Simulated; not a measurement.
# Cr3Rh: magnetic states, part 2 of 3

The task, for Cr3Rh: find which magnetic order is lowest.

DFT PBE, scalar-relativistic, plane waves, PAW for the base; runs at other levels say so in their headings and inputs.

## 3. Magnetic start with r2SCAN: ferromagnetic

File input.yaml:

```yaml
crystal:
  lattice:
    - [0.0, 2.9623899571, 2.9623899571]
    - [2.9623899571, 0.0, 2.9623899571]
    - [2.9623899571, 2.9623899571, 0.0]
  atoms:
    - { symbol: Cr, position: [0.25, 0.25, 0.25], spin: 3.0 }
    - { symbol: Cr, position: [0.75, 0.75, 0.75], spin: 3.0 }
    - { symbol: Cr, position: [0.5, 0.5, 0.5], spin: 3.0 }
    - { symbol: Rh, position: [0.0, 0.0, 0.0] }
basis:
  ecutwfc: 500
kpoints:
  mp_grid: { grid: [12, 12, 12] }
hamiltonian:
  xc: r2scan
scf:
  occupations: { method: gaussian, width: 0.1 }
  lower_state_search: "off"
output:
  forces: true
  stress: true
  eigenvalues: true
  populations: true
magnetization:
  spin_polarized: true
```

Started as:

```sh
$ dft run input.yaml --threads 1 --pin off --max-ram 2560MiB --backend cpu --events-out ev --progress --plain --runs-dir out
```

What it wrote:

```text
Warning: RAYON_NUM_THREADS=1 ignored (pool sized by the plan → 1); use --threads N
Engine: dft, x86_64-unknown-linux-gnu
Pseudopotentials: kind: paw
Pseudopotential: Cr, paw, valence charge 14, recommended cutoff 500 eV (meta_gga), Cr.paw
Pseudopotential: Rh, paw, valence charge 17, recommended cutoff 500 eV (meta_gga), Rh.paw
Functional definition: r2SCAN
  parameter k0 = 0.174
  parameter k1 = 0.065
  parameter a1 = 4.9479
  exchange = r2scan_x(k0 = k0, k1 = k1, a1 = a1)
  correlation = r2scan_c
Crystal: 4 atoms, lattice volume = 51.994 Å³
Basis set: ecut = 500 eV, 1363 PW (Γ), exchange–correlation on 128×128×128 points (64 copies of the dense FFT grid, shifted against one another)
Bands: 41, of which v1, the nominal top of the filled ones, is band 30 counted from 1 (29 counted from 0)
Symmetry: 48 space group operations
Space group: Fm-3m (ITA 225), of the structure as read, at distance tolerance 3.7e-5 Å
Magnetic group: BNS 225.116 (UNI 1618), of the structure as read, at distance tolerance 3.7e-5 Å
k-points: 72 of 1728
Non-local potential: Cr, projectors of the file, l = 0: 3, l = 1: 2, l = 2: 3, l = 3: 1
Non-local potential: Rh, projectors of the file, l = 0: 3, l = 1: 2, l = 2: 2, l = 3: 1
PAW form: soft (Blöchl's): semilocal exchange-correlation on the pseudo side does not see the compensation charge
PAW frozen core: Cr, regenerated for the run's functional (the file was generated under x = pbe(κ = 0.804, μ = 0.2195149727645171), c = pbe(β = 0.06672455060314922))
PAW frozen core: Rh, regenerated for the run's functional (the file was generated under x = pbe(κ = 0.804, μ = 0.2195149727645171), c = pbe(β = 0.06672455060314922))
PAW one-centre angular grid: Cr, 590 points (default); XC on 160 Gauss nodes
PAW one-centre angular grid: Rh, 590 points (default); XC on 160 Gauss nodes
Initial density: superposition of atomic densities (chi_scale 0.1, normalization cell, long waves kept (reshape's long-wave potential 0.00 eV rms))
Starting moments: Σ|m| = 9 μB on 3 of 4 sites
Initial wavefunctions: pseudopotential atomic-orbital guess
Functional: x = r2scan, c = r2scan; τ floored in thin density (d = 2e-4 eV/Å³)
SCF iter   1: F=-16546.905610 eV  HF=-16563.616949 eV  |F-HF|=1.67e1  |Δ(HF+E_count)|=         —  Δρ=1.32e-1 (↑1.32e-1 ↓8.75e-2)  dr2=2.21e1  dr2_τ=2.17e-1  dr2_m=1.82e0  M=5.216 μB ∫|m|=5.920 μB  β_m=0.30  ethr=3.10e-3  ⟨swp⟩=4.4  Hψ=18279  notcnv=0
preconditioner: auto → Kerker (q_TF=auto, 2.786 Å⁻¹)  [metal: Δε(μ)=0.006 eV  Ē_g=6.226 eV  σ=0.100 eV  W_gap=0.04  n_scr=14 (ndim 8)  ℏωp=26.8 eV  f_vac=0.000  D(μ)=6.58/eV (n_scr^D=112)]
spin=Collinear: Kerker preconditioning applied to the charge; magnetization (m = ρ↑ − ρ↓) channel mixes plain (no charge-response kernel on spin).
SCF iter   2: F=-16554.773488 eV  HF=-16560.763753 eV  |F-HF|=5.99e0  |Δ(HF+E_count)|=    2.85e0  Δρ=1.11e-1 (↑1.11e-1 ↓3.89e-2)  dr2=8.88e0  dr2_τ=2.00e-1  dr2_m=1.47e0  M=6.397 μB ∫|m|=6.486 μB  β_m=0.30  ethr=3.10e-3  ⟨swp⟩=2.0  Hψ=12614  notcnv=0  defer=349  κ⁻¹=1.0e0(r=1)
SCF iter   3: F=-16558.484344 eV  HF=-16560.705705 eV  |F-HF|=2.22e0  |Δ(HF+E_count)|=   5.80e-2  Δρ=6.93e-2 (↑6.93e-2 ↓4.22e-2)  dr2=3.76e0  dr2_τ=4.54e-2  dr2_m=8.09e-1  M=6.396 μB ∫|m|=6.586 μB  β_m=1.19  ethr=3.10e-3  ⟨swp⟩=2.1  Hψ=9937  notcnv=0  defer=343
Mixer restart at iter 3: flushing history
spin-set hold released at iteration 3 (the charge has settled, or the pull on large starting moments outlasts its swing): the magnetisation degrees of freedom join the quasi-Newton model from the next iteration; the mixer history was flushed
SCF iter   4: F=-16557.890017 eV  HF=-16561.031050 eV  |F-HF|=3.14e0  |Δ(HF+E_count)|=   3.25e-1  Δρ=7.11e-2 (↑7.11e-2 ↓2.49e-2)  dr2=4.44e0  dr2_τ=5.42e-2  dr2_m=4.66e-1  M=5.555 μB ∫|m|=5.820 μB  β_m=1.20  ethr=3.10e-3  ⟨swp⟩=2.6  Hψ=10228  notcnv=0  defer=337  κ⁻¹=1.0e0(r=1)
SCF iter   5: F=-16560.988082 eV  HF=-16560.940516 eV  |F-HF|=4.76e-2  |Δ(HF+E_count)|=   9.05e-2  Δρ=3.62e-2 (↑3.62e-2 ↓2.41e-2)  dr2=1.02e0  dr2_τ=1.67e-2  dr2_m=1.94e-1  M=4.950 μB ∫|m|=5.258 μB  β_m=1.05  ethr=3.10e-3  ⟨swp⟩=2.1  Hψ=8062  notcnv=0  defer=339  κ⁻¹=8.4e-3(r=2)
SCF iter   6: F=-16561.646099 eV  HF=-16561.023543 eV  |F-HF|=6.23e-1  |Δ(HF+E_count)|=   8.30e-2  Δρ=2.16e-2 (↑1.61e-2 ↓2.16e-2)  dr2=3.72e-1  dr2_τ=8.39e-3  dr2_m=8.11e-2  M=3.480 μB ∫|m|=4.005 μB  β_m=1.20  ethr=1.73e-3  ⟨swp⟩=2.3  Hψ=11528  notcnv=0  defer=335  κ⁻¹=1.8e-3(r=3)
SCF iter   7: F=-16561.946792 eV  HF=-16561.552765 eV  |F-HF|=3.94e-1  |Δ(HF+E_count)|=   5.29e-1  Δρ=2.39e-2 (↑2.39e-2 ↓1.58e-2)  dr2=1.37e-1  dr2_τ=6.48e-3  dr2_m=1.47e-1  M=3.713 μB ∫|m|=4.101 μB  β_m=1.20  ethr=6.31e-4  ⟨swp⟩=2.0  Hψ=12435  notcnv=0  defer=389  κ⁻¹=1.8e-3(r=4)
SCF iter   8: F=-16562.258867 eV  HF=-16561.814976 eV  |F-HF|=4.44e-1  |Δ(HF+E_count)|=   2.62e-1  Δρ=2.01e-2 (↑2.01e-2 ↓1.75e-2)  dr2=4.96e-2  dr2_τ=5.94e-3  dr2_m=1.48e-1  M=3.225 μB ∫|m|=4.627 μB  β_m=1.20  ethr=2.33e-4  ⟨swp⟩=2.0  Hψ=9327  notcnv=0  defer=406  κ⁻¹=6.1e-4(r=5)
SCF iter   9: F=-16562.165237 eV  HF=-16561.727465 eV  |F-HF|=4.38e-1  |Δ(HF+E_count)|=   8.75e-2  Δρ=1.93e-2 (↑1.93e-2 ↓1.87e-2)  dr2=5.86e-2  dr2_τ=5.98e-3  dr2_m=1.47e-1  M=3.319 μB ∫|m|=4.377 μB  β_m=1.20  ethr=8.40e-5  ⟨swp⟩=1.4  Hψ=7196  notcnv=0  defer=406  κ⁻¹=2.7e-5(r=6)
SCF iter  10: F=-16562.538438 eV  HF=-16562.423595 eV  |F-HF|=1.15e-1  |Δ(HF+E_count)|=   6.96e-1  Δρ=3.14e-2 (↑3.14e-2 ↓1.35e-2)  dr2=4.72e-1  dr2_τ=1.01e-2  dr2_m=1.87e-1  M=3.027 μB ∫|m|=7.138 μB  β_m=1.20  ethr=8.40e-5  ⟨swp⟩=3.3  Hψ=12957  notcnv=0  defer=406  κ⁻¹=1.3e-5(r=7)
SCF iter  11: F=-16562.924132 eV  HF=-16562.620228 eV  |F-HF|=3.04e-1  |Δ(HF+E_count)|=   1.97e-1  Δρ=1.18e-2 (↑1.10e-2 ↓1.18e-2)  dr2=1.02e-2  dr2_τ=1.87e-3  dr2_m=5.87e-2  M=3.080 μB ∫|m|=7.075 μB  β_m=1.20  ethr=8.40e-5  ⟨swp⟩=2.0  Hψ=12855  notcnv=0  defer=396  κ⁻¹=1.2e-5(r=8)
SCF iter  12: F=-16562.950521 eV  HF=-16562.661175 eV  |F-HF|=2.89e-1  |Δ(HF+E_count)|=   4.09e-2  Δρ=1.17e-2 (↑1.03e-2 ↓1.17e-2)  dr2=1.05e-2  dr2_τ=1.72e-3  dr2_m=5.43e-2  M=3.083 μB ∫|m|=7.196 μB  β_m=1.20  ethr=1.74e-5  ⟨swp⟩=1.6  Hψ=6475  notcnv=0  defer=396  κ⁻¹=2.5e-5(r=8)
SCF iter  13: F=-16563.034592 eV  HF=-16562.812019 eV  |F-HF|=2.23e-1  |Δ(HF+E_count)|=   1.51e-1  Δρ=1.10e-2 (↑8.51e-3 ↓1.10e-2)  dr2=9.18e-3  dr2_τ=1.40e-3  dr2_m=4.33e-2  M=3.105 μB ∫|m|=7.607 μB  β_m=1.20  ethr=1.74e-5  ⟨swp⟩=2.0  Hψ=11288  notcnv=0  defer=396  κ⁻¹=2.7e-5(r=8)
SCF iter  14: F=-16563.164876 eV  HF=-16563.102824 eV  |F-HF|=6.21e-2  |Δ(HF+E_count)|=   2.91e-1  Δρ=2.05e-2 (↑2.05e-2 ↓1.55e-2)  dr2=2.22e-2  dr2_τ=5.12e-3  dr2_m=1.50e-1  M=3.126 μB ∫|m|=9.473 μB  β_m=1.20  ethr=1.56e-5  ⟨swp⟩=3.1  Hψ=14827  notcnv=0  defer=396  κ⁻¹=3.6e-5(r=8)
SCF iter  15: F=-16563.152921 eV  HF=-16563.114126 eV  |F-HF|=3.88e-2  |Δ(HF+E_count)|=   1.13e-2  Δρ=9.98e-3 (↑9.98e-3 ↓6.55e-3)  dr2=4.19e-2  dr2_τ=1.26e-3  dr2_m=2.58e-2  M=3.110 μB ∫|m|=8.650 μB  β_m=1.20  ethr=1.56e-5  ⟨swp⟩=2.2  Hψ=12882  notcnv=0  defer=403  κ⁻¹=2.0e-5(r=8)
SCF iter  16: F=-16563.155223 eV  HF=-16563.169133 eV  |F-HF|=1.39e-2  |Δ(HF+E_count)|=   5.50e-2  Δρ=9.85e-3 (↑9.85e-3 ↓3.14e-3)  dr2=4.07e-2  dr2_τ=8.60e-4  dr2_m=1.82e-2  M=3.115 μB ∫|m|=8.659 μB  β_m=1.20  ethr=1.56e-5  ⟨swp⟩=2.0  Hψ=10699  notcnv=0  defer=403  κ⁻¹=1.1e-5(r=8)
SCF iter  17: F=-16563.199010 eV  HF=-16563.198610 eV  |F-HF|=4.00e-4  |Δ(HF+E_count)|=   2.95e-2  Δρ=6.03e-3 (↑6.03e-3 ↓3.64e-3)  dr2=4.08e-3  dr2_τ=3.80e-4  dr2_m=1.10e-2  M=3.120 μB ∫|m|=8.890 μB  β_m=1.20  ethr=1.56e-5  ⟨swp⟩=2.0  Hψ=11433  notcnv=0  defer=403  κ⁻¹=1.7e-5(r=8)
SCF iter  18: F=-16563.204906 eV  HF=-16563.202522 eV  |F-HF|=2.38e-3  |Δ(HF+E_count)|=   3.91e-3  Δρ=1.21e-3 (↑1.21e-3 ↓7.18e-4)  dr2=2.61e-4  dr2_τ=1.98e-5  dr2_m=3.92e-4  M=3.120 μB ∫|m|=9.066 μB  β_m=1.20  ethr=6.92e-6  ⟨swp⟩=2.2  Hψ=9767  notcnv=0  defer=403  κ⁻¹=3.4e-5(r=8)
SCF iter  19: F=-16563.205238 eV  HF=-16563.204504 eV  |F-HF|=7.34e-4  |Δ(HF+E_count)|=   1.98e-3  Δρ=3.32e-4 (↑3.32e-4 ↓2.52e-4)  dr2=2.42e-5  dr2_τ=2.34e-6  dr2_m=2.76e-5  M=3.119 μB ∫|m|=9.064 μB  β_m=1.20  ethr=4.42e-7  ⟨swp⟩=2.0  Hψ=10404  notcnv=0  defer=398  κ⁻¹=1.8e-5(r=8)
SCF iter  20: F=-16563.205325 eV  HF=-16563.205264 eV  |F-HF|=6.00e-5  |Δ(HF+E_count)|=   7.61e-4  Δρ=1.59e-4 (↑1.59e-4 ↓9.23e-5)  dr2=2.00e-5  dr2_τ=4.15e-7  dr2_m=2.51e-6  M=3.118 μB ∫|m|=9.047 μB  β_m=1.20  ethr=4.10e-8  ⟨swp⟩=2.1  Hψ=9880  notcnv=0  defer=398  κ⁻¹=4.1e-6(r=8)
SCF iter  21: F=-16563.205341 eV  HF=-16563.205331 eV  |F-HF|=1.01e-5  |Δ(HF+E_count)|=   6.68e-5  Δρ=1.59e-4 (↑1.56e-4 ↓1.59e-4)  dr2=3.49e-6  dr2_τ=3.95e-7  dr2_m=1.06e-5  M=3.118 μB ∫|m|=9.045 μB  β_m=1.20  ethr=3.40e-8  ⟨swp⟩=2.0  Hψ=9766  notcnv=0  defer=398  κ⁻¹=1.7e-6(r=8)
SCF iter  22: F=-16563.205332 eV  HF=-16563.205303 eV  |F-HF|=2.91e-5  |Δ(HF+E_count)|=   2.80e-5  Δρ=1.21e-4 (↑1.21e-4 ↓5.22e-5)  dr2=5.91e-6  dr2_τ=1.17e-7  dr2_m=2.91e-6  M=3.118 μB ∫|m|=9.032 μB  β_m=1.20  ethr=5.92e-9  ⟨swp⟩=2.6  Hψ=9923  notcnv=0  defer=398  κ⁻¹=6.3e-7(r=8)
SCF iter  23: F=-16563.205345 eV  HF=-16563.205345 eV  |F-HF|=3.69e-7  |Δ(HF+E_count)|=   4.19e-5  Δρ=1.74e-5 (↑1.66e-5 ↓1.74e-5)  dr2=2.03e-7  dr2_τ=8.10e-9  dr2_m=1.24e-8  M=3.118 μB ∫|m|=9.041 μB  β_m=1.20  ethr=5.92e-9  ⟨swp⟩=2.1  Hψ=9737  notcnv=0  defer=398  κ⁻¹=6.9e-6(r=8)
SCF iter  24: F=-16563.205345 eV  HF=-16563.205345 eV  |F-HF|=5.72e-7  |Δ(HF+E_count)|=   3.04e-7  Δρ=1.68e-5 (↑1.68e-5 ↓9.49e-6)  dr2=1.66e-7  dr2_τ=3.72e-9  dr2_m=2.09e-8  M=3.118 μB ∫|m|=9.042 μB  β_m=1.20  ethr=1.69e-10  ⟨swp⟩=9.8  Hψ=24071  notcnv=0  κ⁻¹=1.3e-6(r=8)
SCF iter  25: F=-16563.205346 eV  HF=-16563.205345 eV  |F-HF|=3.04e-7  |Δ(HF+E_count)|=   4.27e-7  Δρ=8.68e-6 (↑8.68e-6 ↓5.30e-6)  dr2=5.41e-8  dr2_τ=1.16e-9  dr2_m=2.56e-9  M=3.118 μB ∫|m|=9.041 μB  β_m=1.20  ethr=1.69e-10  ⟨swp⟩=2.1  Hψ=19739  notcnv=0  κ⁻¹=9.8e-7(r=8)
SCF iter  26: F=-16563.205346 eV  HF=-16563.205346 eV  |F-HF|=3.27e-8  |Δ(HF+E_count)|=   3.48e-7  Δρ=3.57e-6 (↑2.28e-6 ↓3.57e-6)  dr2=7.41e-9  dr2_τ=1.87e-10  dr2_m=8.51e-10  M=3.118 μB ∫|m|=9.040 μB  ethr=9.17e-11  ⟨swp⟩=4.8  Hψ=19049  notcnv=0
SCF 1 converged in 26 iterations: F = -16563.205346 eV  dr2 = 7.41e-9
this state was not tested for a lower state beside it, because the mixer in use, unlike msr1, does not test its closes by its own steps (another_mixer; see scf.mixing.algorithm and scf.lower_state_search)
SCF converged after 26 iterations
Magnetization: 3.1179 μB (31.0589 up, 27.9411 down)
Absolute magnetization: 9.0290 μB (∫|ρ↑−ρ↓|, with the PAW one-centre terms)
Spin contamination: 2.4302 ħ² per cell (⟨S²⟩ above its minimum at these occupations)
Per-site moments (μB) at R_I (Å): [(2.6583113665944604, 1.0582707954903534), (2.6583113665944604, 1.0582707954903534), (-2.634281679214686, 1.0582707954903534), (0.36655271351789875, 1.0582707954903534)]
Free energy (F): -16563.205346 eV
Harris-Foulkes:  -16563.205346 eV  (|F-HF|=3.27e-8)
Internal energy: -16563.181616 eV  (E = F + TS)
E sigma→0 (E₀):  -16563.193481 eV
Entropy (-TS):   -0.023730 eV (-5.932 meV/atom)
Fermi energy:    18.791740 eV
--- Per-component energies (eV) ---
  E_band       = -657.664218
  E_kinetic    = 1603.593703
  E_local      = -5400.710500  (includes V_loc(G=0)·N_el)
  E_nonlocal   = 601.553017
  E_hartree    = 2209.838119
  E_xc         = -629.167751
  E_vxc        = -914.467898  (∫ρ·V_xc dr)
  E_paw        = -7219.646031  (= ΣΔE_a)
  E_vpaw       = -1026.933566  (= ΣTr[D̂ρ^β])
  E_aug_tail   = 0.001189  (compensation charges beyond the density's cutoff)
  E_vtau       = 59.620706  (kinetic-family band-sum trace: ∫τ·v_τ [+ j·A + Jᵃ·Aᵃ] dr)
  E_ewald      = -7727.456422
  E_core_change = -1.186941  (= ΣΔE_core)
  E_smearing   = -0.023730  (= −TS)
  E_closure    = 0.000000  (closes the sum)
  Σ components = -16563.205346   (vs F -16563.205346, Δ=0.00e0)
--- Forces (eV/Å), atoms counted from 1 ---
  atom   1  Cr    -0.00000000     0.00000000     0.00000000
  atom   2  Cr    -0.00000000     0.00000000    -0.00000000
  atom   3  Cr     0.00000000    -0.00000000    -0.00000000
  atom   4  Rh    -0.00000000     0.00000000    -0.00000000
  max |Σ_I F_I| component: 8.33e-17 eV/Å
--- Stress (GPa, compression-positive) ---
        7.993509       0.000000       0.000000
       -0.000000       7.993509       0.000000
        0.000000       0.000000       7.993509
  P = ⅓ Tr σ = 7.9935 GPa (79.935 kbar)
--- Band table (eV; the first three rows and the last of 144) ---
  k-point 0 ↑: bands = ["-62.3092", "-57.0163", "-56.9864", "-53.5708", "-29.4409", "-29.4409", "-29.4409", "-27.2066", "-27.2066", "-27.2066", "-27.1032", "-27.1032", "-27.1032", "-23.7051", "-23.7051", "-23.7051", "10.5082", "13.5447", "13.5447", "15.0030", "15.0030", "15.0030", "15.7521", "15.7521", "15.7521", "17.5997", "17.5997", "17.5997", "18.2701", "18.2701", "19.0226", "19.0226", "21.2347", "21.2347", "21.2347", "21.4715", "21.4715", "28.1323", "28.1323", "28.1323", "28.6886"]
  k-point 1 ↑: bands = ["-62.3091", "-57.0158", "-56.9869", "-53.5709", "-29.4414", "-29.4414", "-29.4410", "-27.2048", "-27.2048", "-27.2042", "-27.1056", "-27.1046", "-27.1046", "-23.7055", "-23.7049", "-23.7049", "10.6198", "13.5947", "13.5947", "14.9198", "14.9877", "14.9877", "15.7877", "15.7877", "15.7943", "17.5619", "17.5619", "17.6144", "18.2545", "18.2545", "19.0213", "19.0213", "20.9877", "21.1995", "21.1995", "21.4329", "21.4329", "26.9158", "27.8330", "27.8330", "28.5745"]
  k-point 2 ↑: bands = ["-62.3089", "-57.0143", "-56.9884", "-53.5712", "-29.4429", "-29.4429", "-29.4412", "-27.1998", "-27.1998", "-27.1969", "-27.1129", "-27.1087", "-27.1087", "-23.7065", "-23.7044", "-23.7044", "10.9465", "13.7374", "13.7374", "14.7678", "14.9566", "14.9566", "15.8142", "15.8780", "15.8780", "17.4351", "17.4351", "17.6579", "18.2309", "18.2309", "19.0117", "19.0117", "20.3549", "21.0835", "21.0835", "21.3476", "21.3476", "25.3750", "27.4133", "27.4133", "28.3952"]
  k-point 71 ↓: bands = ["-61.8758", "-57.0844", "-53.3444", "-53.3444", "-28.9955", "-28.9922", "-28.9922", "-27.2583", "-27.2468", "-27.2468", "-23.5528", "-23.5515", "-23.4823", "-23.4823", "-23.4310", "-23.4306", "13.9749", "14.2362", "14.2362", "14.6349", "15.7642", "15.9614", "16.5800", "16.6021", "16.6021", "16.7734", "17.6752", "17.6752", "19.8012", "19.9793", "20.2699", "20.2699", "21.0588", "21.0808", "21.6734", "21.6734", "21.9685", "22.2804", "23.0133", "23.0133", "31.0853"]
--- Löwdin populations: 4 sites ---
  site symbol       q [e]    m [muB]
     0     Cr     13.8043     2.9422
     1     Cr     13.8043     2.9422
     2     Cr     13.8099    -3.0222
     3     Rh     17.1012     0.3277
  spilling = 0.008139 (of n_electrons = 59.000000)
```

It took 2 min on 1 thread of Intel Xeon at 2.50GHz (Skylake/Cascade Lake), shared host; peak memory 0.71 GiB.

Result: -4140.7984 eV/atom at zero smearing, pressure 7.99 GPa and no gap on the mesh. Site moments in spheres: Cr +2.66 (×2), Cr -2.63, Rh +0.37 μB; cell moment 3.12 μB. 

(Continued in part 3 of 3.)
